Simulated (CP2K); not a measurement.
**C2H2AlF (SMILES [F][Al]1[CH]=[CH]1) at MNDO**

What is the vertical ionisation energy of C2H2AlF at MNDO? 

Program for the calculation: CP2K 2026.2.

1 further run of the same task is left out (set aside as unsound or not needed).

**1. The molecule**

C2H2AlF has 6 atoms, charge 0, and is taken as a singlet. As SMILES, `[F][Al]1[CH]=[CH]1`. Geometry: a GFN2-xTB relaxation, a rough one for these elements and not checked as a minimum.

Bond lengths: F1–Al2 1.652 Å, Al2–C3 1.920 Å, Al2–C4 1.918 Å, C3–C4 1.395 Å, C3–H5 1.089 Å, C4–H6 1.090 Å. Angles: F1–Al2–C3 158.6°, F1–Al2–C4 158.8°, C3–Al2–C4 42.6°, Al2–C3–C4 68.6°, Al2–C4–C3 68.7°, Al2–C3–H5 168.0°, C4–C3–H5 123.3°, Al2–C4–H6 167.6°, C3–C4–H6 123.7°.

**2. A single-point energy at MNDO**

Input file molecule.pdb:

```
HETATM    1 F    MOL A   1      -1.816  -1.830   1.264  1.00  0.00           F
HETATM    2 Al   MOL A   1      -0.772  -0.776   0.537  1.00  0.00          AL
HETATM    3 C    MOL A   1       0.900  -0.021  -0.028  1.00  0.00           C
HETATM    4 C    MOL A   1      -0.179   0.744  -0.472  1.00  0.00           C
HETATM    5 H    MOL A   1       1.939   0.231  -0.237  1.00  0.00           H
HETATM    6 H    MOL A   1      -0.073   1.653  -1.064  1.00  0.00           H
END
```

Input file qs.inp:

```
&GLOBAL
  PROJECT_NAME qs
  RUN_TYPE ENERGY
  PRINT_LEVEL MEDIUM
&END GLOBAL
&FORCE_EVAL
  METHOD QS
  &DFT
    CHARGE 0
    MULTIPLICITY 1
    &QS
      METHOD MNDO
      EPS_DEFAULT 1.0E-10
      &SE
        &COULOMB
          CUTOFF [angstrom] 50
          RC_RANGE [angstrom] 0
        &END COULOMB
        &EXCHANGE
          CUTOFF [angstrom] 50
          RC_RANGE [angstrom] 0
        &END EXCHANGE
      &END SE
    &END QS
    &POISSON
      PERIODIC NONE
      POISSON_SOLVER ANALYTIC
    &END POISSON
    &SCF
      SCF_GUESS ATOMIC
      EPS_SCF 1.0E-07
      MAX_SCF 100
      ADDED_MOS 2
      &DIAGONALIZATION
        ALGORITHM STANDARD
      &END DIAGONALIZATION
      &MIXING
        METHOD DIRECT_P_MIXING
        ALPHA 0.4
      &END MIXING
    &END SCF
    &PRINT
      &MOMENTS
        PERIODIC F
        REFERENCE COM
        MAX_MOMENT 1
      &END MOMENTS
      &MO ON
        ENERGIES T
        OCCUPATION_NUMBERS T
        NDIGITS 6
        &EACH
          QS_SCF 0
        &END EACH
        ADD_LAST NUMERIC
      &END MO
      &HIRSHFELD OFF
      &END HIRSHFELD
    &END PRINT
  &END DFT
  &SUBSYS
    &CELL
      ABC [angstrom] 15.8 15.5 14.3
      PERIODIC NONE
    &END CELL
    &TOPOLOGY
      COORD_FILE_NAME molecule.pdb
      COORD_FILE_FORMAT PDB
      CONN_FILE_FORMAT OFF
      &CENTER_COORDINATES
      &END CENTER_COORDINATES
    &END TOPOLOGY
  &END SUBSYS
&END FORCE_EVAL
```

The run is started by

```sh
$ OMP_NUM_THREADS=1 cp2k.psmp -i qs.inp > qs.out 2>&1
```

The program printed:

```text
CP2K| version string:                                       CP2K version 2026.2
 CP2K| Input file name                                                    qs.inp

 GLOBAL| Basis set file name                                           BASIS_SET
 GLOBAL| Potential file name                                           POTENTIAL
 GLOBAL| Coordinate file name                                       molecule.pdb
 GLOBAL| Method name                                                        CP2K
 GLOBAL| Project name                                                         qs
 GLOBAL| Run type                                                         ENERGY
 GLOBAL| FFT library                                                       FFTW3
 GLOBAL| Diagonalization library                                       ScaLAPACK
 GLOBAL| Global print level                                               MEDIUM
 GLOBAL| Total number of message passing processes                             1
 GLOBAL| Number of threads for this process                                    1
 GLOBAL| CPU model name                                                  UNKNOWN

 CELL| Volume [angstrom^3]:                                          3502.070000
 CELL| Vector a [angstrom]:      15.800     0.000     0.000   |a| =    15.800000
 CELL| Vector b [angstrom]:       0.000    15.500     0.000   |b| =    15.500000
 CELL| Vector c [angstrom]:       0.000     0.000    14.300   |c| =    14.300000
 CELL| Angle (b,c), alpha [degree]:                                    90.000000
 CELL| Angle (a,c), beta  [degree]:                                    90.000000
 CELL| Angle (a,b), gamma [degree]:                                    90.000000
 CELL| Numerically orthorhombic:                                             YES
 CELL| Periodicity                                                          NONE

                                   2008 - 2015

 SEMIEMPIRICAL|                             Coulomb Integral cutoff/taper values
 SEMIEMPIRICAL| Cutoff [a.u.]                                             94.486
 SEMIEMPIRICAL| Taper  [a.u.]                                             94.486
 SEMIEMPIRICAL| Range  [a.u.]                                              0.000

 SEMIEMPIRICAL|                            Exchange Integral cutoff/taper values
 SEMIEMPIRICAL| Cutoff [a.u.]                                             94.486
 SEMIEMPIRICAL| Taper  [a.u.]                                             94.486
 SEMIEMPIRICAL| Range  [a.u.]                                              0.000

 ATOMIC KIND INFORMATION

  1. Atomic kind: F                                     Number of atoms:       1

     Orbital Basis Set                                           Fluorine_STO-6G

       Number of orbital shell sets:                                           2
       Number of orbital shells:                                               2
       Number of primitive Cartesian functions:                               12
       Number of Cartesian basis functions:                                    4
       Number of spherical basis functions:                                    4
       Norm type:                                                              2

     AE Potential information for                                       Fluorine
       Gaussian exponent of the core charge distribution:               3.858025
       Electronic configuration (s p d ...):                       2   5   0   0

  2. Atomic kind: AL                                    Number of atoms:       1

     Orbital Basis Set                                          Aluminium_STO-6G

       Number of orbital shell sets:                                           2
       Number of orbital shells:                                               2
       Number of primitive Cartesian functions:                               12
       Number of Cartesian basis functions:                                    4
       Number of spherical basis functions:                                    4
       Norm type:                                                              2

     AE Potential information for                                      Aluminium
       Gaussian exponent of the core charge distribution:               1.436369
       Electronic configuration (s p d ...):                       2   1   0   0

  3. Atomic kind: C                                     Number of atoms:       2

     Orbital Basis Set                                             Carbon_STO-6G

       Number of orbital shell sets:                                           2
       Number of orbital shells:                                               2
       Number of primitive Cartesian functions:                               12
       Number of Cartesian basis functions:                                    4
       Number of spherical basis functions:                                    4
       Norm type:                                                              2

     AE Potential information for                                         Carbon
       Gaussian exponent of the core charge distribution:               3.373250
       Electronic configuration (s p d ...):                       2   2   0   0

  4. Atomic kind: H                                     Number of atoms:       2

     Orbital Basis Set                                           Hydrogen_STO-6G

       Number of orbital shell sets:                                           1
       Number of orbital shells:                                               1
       Number of primitive Cartesian functions:                                6
       Number of Cartesian basis functions:                                    1
       Number of spherical basis functions:                                    1
       Norm type:                                                              2

     AE Potential information for                                       Hydrogen
       Gaussian exponent of the core charge distribution:              12.500000
       Electronic configuration (s p d ...):                       1   0   0   0

 MOLECULE KIND INFORMATION

 All atoms are their own molecule, skipping detailed information

 TOTAL NUMBERS AND MAXIMUM NUMBERS

  Total number of            - Atomic kinds:                                   4
                             - Atoms:                                          6
                             - Shell sets:                                    10
                             - Shells:                                        10
                             - Primitive Cartesian functions:                 60
                             - Cartesian basis functions:                     18
                             - Spherical basis functions:                     18

  Maximum angular momentum of the orbital basis functions:                     1

 MODULE QUICKSTEP: ATOMIC COORDINATES IN ANGSTROM

   Atom Kind Element         X             Y             Z       Z(eff)     Mass
      1    1 F     9      6.022500      6.008500      8.314000   7.0000  18.9984
      2    2 AL   13      7.066500      7.062500      7.587000   3.0000  26.9815
      3    3 C     6      8.738500      7.817500      7.022000   4.0000  12.0107
      4    3 C     6      7.659500      8.582500      6.578000   4.0000  12.0107
      5    4 H     1      9.777500      8.069500      6.813000   1.0000   1.0079
      6    4 H     1      7.765500      9.491500      5.986000   1.0000   1.0079

 SCF PARAMETERS         Density guess:                                    ATOMIC
                        --------------------------------------------------------
                        max_scf:                                             100
                        max_scf_history:                                       0
                        max_diis:                                              4
                        --------------------------------------------------------
                        eps_scf:                                        1.00E-07
                        eps_scf_history:                                0.00E+00
                        eps_diis:                                       1.00E-01
                        eps_eigval:                                     1.00E-05
                        --------------------------------------------------------
                        level_shift [a.u.]:                             0.000000
                        added MOs                                         2    0
                        --------------------------------------------------------
                        Mixing method:                           DIRECT_P_MIXING
                        --------------------------------------------------------
                        No outer SCF

 PW_GRID| Information for grid number                                          1
 PW_GRID| Cutoff [a.u.]                                                      1.0
 PW_GRID| spherical cutoff:                                                   NO
 PW_GRID|   Bounds   1             -7       7                Points:          15
 PW_GRID|   Bounds   2             -7       7                Points:          15
 PW_GRID|   Bounds   3             -7       7                Points:          15
 PW_GRID| Volume element (a.u.^3)   7.002         Volume (a.u.^3)     23633.1401
 PW_GRID| Grid span                                                    FULLSPACE

 POISSON| Solver                                                        ANALYTIC
 POISSON| Periodicity                                                       NONE

 Extrapolation method: initial_guess

 Number of electrons:                                                         20
 Number of occupied orbitals:                                                 10
 Number of molecular orbitals:                                                12

 Number of orbital functions:                                                 18
 Number of independent orbital functions:                                     18

 SCF WAVEFUNCTION OPTIMIZATION

  Step     Update method      Time    Convergence         Total energy    Change
  ------------------------------------------------------------------------------
     1 P_Mix/Diag. 0.40E+00    0.0     0.77911066       -25.2344184485 -2.52E+01
     2 P_Mix/Diag. 0.40E+00    0.0     0.46873797       -26.7624997747 -1.53E+00
     3 P_Mix/Diag. 0.40E+00    0.0     0.28158016       -27.8601202532 -1.10E+00
     4 P_Mix/Diag. 0.40E+00    0.0     0.16895888       -28.5863015293 -7.26E-01
     5 P_Mix/Diag. 0.40E+00    0.0     0.10123765       -29.0475142521 -4.61E-01
     6 P_Mix/Diag. 0.40E+00    0.0     0.06053565       -29.3340007393 -2.86E-01
     7 DIIS/Diag.  0.39E-02    0.0     0.04694726       -29.5097078275 -1.76E-01
     8 DIIS/Diag.  0.69E-03    0.0     0.00170026       -29.7801805476 -2.70E-01
     9 DIIS/Diag.  0.12E-02    0.0     0.00394045       -29.7801737574  6.79E-06
    10 DIIS/Diag.  0.13E-02    0.0     0.00395301       -29.7801679320  5.83E-06
    11 DIIS/Diag.  0.67E-04    0.0     0.00048086       -29.7801853758 -1.74E-05
    12 DIIS/Diag.  0.14E-04    0.0     0.00004906       -29.7801855243 -1.48E-07
    13 DIIS/Diag.  0.52E-05    0.0     0.00002388       -29.7801855279 -3.58E-09
    14 DIIS/Diag.  0.11E-05    0.0     0.00000486       -29.7801855284 -5.94E-10
    15 DIIS/Diag.  0.23E-06    0.0     0.00000106       -29.7801855285 -2.38E-11
    16 DIIS/Diag.  0.61E-07    0.0     0.00000014       -29.7801855285 -1.47E-12
    17 DIIS/Diag.  0.41E-07    0.0     0.00000008       -29.7801855285 -5.68E-14

  *** SCF run converged in    17 steps ***

  Core-core repulsion energy [eV]:                            855.38118072391524
  Core Hamiltonian energy [eV]:                             -1342.98702942119439
  Two-electron integral energy [eV]:                         -645.50842207499852
  Electronic energy [eV]:                                   -1665.74124045869371

  Total energy [eV]:                                         -810.36005973477847

  Atomic reference energy [eV]:                               809.58747236988586
  Heat of formation [kcal/mol]:                               -17.81628929400764

 MO| EIGENVALUES AND OCCUPATION NUMBERS
 MO|
 MO|  Index      Eigenvalue [a.u.]        Eigenvalue [eV]             Occupation
 MO|      1              -1.547155             -42.100230               2.000000
 MO|      2              -1.249856             -34.010316               2.000000
 MO|      3              -0.729035             -19.838048               2.000000
 MO|      4              -0.573360             -15.601927               2.000000
 MO|      5              -0.559805             -15.233057               2.000000
 MO|      6              -0.545278             -14.837777               2.000000
 MO|      7              -0.542887             -14.772696               2.000000
 MO|      8              -0.416286             -11.327715               2.000000
 MO|      9              -0.351142              -9.555055               2.000000
 MO|     10              -0.335042              -9.116946               2.000000
 MO|     11               0.012377               0.336794               0.000000
 MO|     12               0.015682               0.426731               0.000000
 MO| Sum:                                                              20.000000
 MO| E(Fermi):           -0.335042 a.u.         -9.116946 eV
 MO| Band gap:            0.347419 a.u.          9.453740 eV

 POPULATION ANALYSIS

  # Atom   Element   Kind        Atomic population                    Net charge
       1      F         1                 7.422251                     -0.422251
       2      AL        2                 2.092090                      0.907910
       3      C         3                 4.293845                     -0.293845
       4      C         3                 4.294539                     -0.294539
       5      H         4                 0.948776                      0.051224
       6      H         4                 0.948500                      0.051500
 # Total charge                          20.000000                      0.000000

 SE_DIPOLE| Dipole type                                             non-periodic
 SE_DIPOLE| Moment [a.u.]          -0.02397597      -0.02848673       0.01720848
 SE_DIPOLE| Moment [Debye]         -0.06094083      -0.07240605       0.04373958
 SE_DIPOLE| Derivative [a.u.]       0.00000000       0.00000000       0.00000000

 ENERGY| Total FORCE_EVAL ( QS ) energy [hartree]            -29.780185528474355

 MEMORY| Estimated peak process memory [MiB]                                 138

 -------------------------------------------------------------------------------
 ----                             MULTIGRID INFO                            ----
 -------------------------------------------------------------------------------
 total grid count     :          1806              cutoff [a.u.]            1.00

 -------------------------------------------------------------------------------
 -                                                                             -
 -                                T I M I N G                                  -
 -                                                                             -
 -------------------------------------------------------------------------------
 SUBROUTINE                       CALLS  ASD         SELF TIME        TOTAL TIME
                                MAXIMUM       AVERAGE  MAXIMUM  AVERAGE  MAXIMUM
 CP2K                                 1  1.0    0.002    0.002    0.025    0.025
 qs_energies                          1  2.0    0.000    0.000    0.018    0.018
 scf_env_do_scf                       1  3.0    0.000    0.000    0.017    0.017
 scf_env_do_scf_inner_loop           17  4.0    0.001    0.001    0.017    0.017
 qs_scf_new_mos                      17  5.0    0.000    0.000    0.012    0.012
 calculate_dm_sparse                 17  6.0    0.000    0.000    0.007    0.007
 cp_dbcsr_plus_fm_fm_t               17  7.0    0.000    0.000    0.007    0.007
 dbcsr_multiply_generic              17  8.0    0.000    0.000    0.005    0.005
 qs_ks_update_qs_env                 17  5.0    0.000    0.000    0.003    0.003
 rebuild_ks_matrix                   17  6.0    0.000    0.000    0.003    0.003
 build_se_fock_matrix                17  7.0    0.000    0.000    0.003    0.003
 make_m2s                            34  9.0    0.000    0.000    0.003    0.003
 qs_init_subsys                       1  2.0    0.000    0.000    0.003    0.003
 build_fock_matrix_coulomb           17  8.0    0.000    0.000    0.003    0.003
 dbcsr_finalize                     302 10.2    0.001    0.001    0.002    0.002
 -------------------------------------------------------------------------------

 -------------------------------------------------------------------------------
```

Wall time 0.22 s (1 thread of Arm Neoverse V2, shared host).

[end of part 1 of 2]
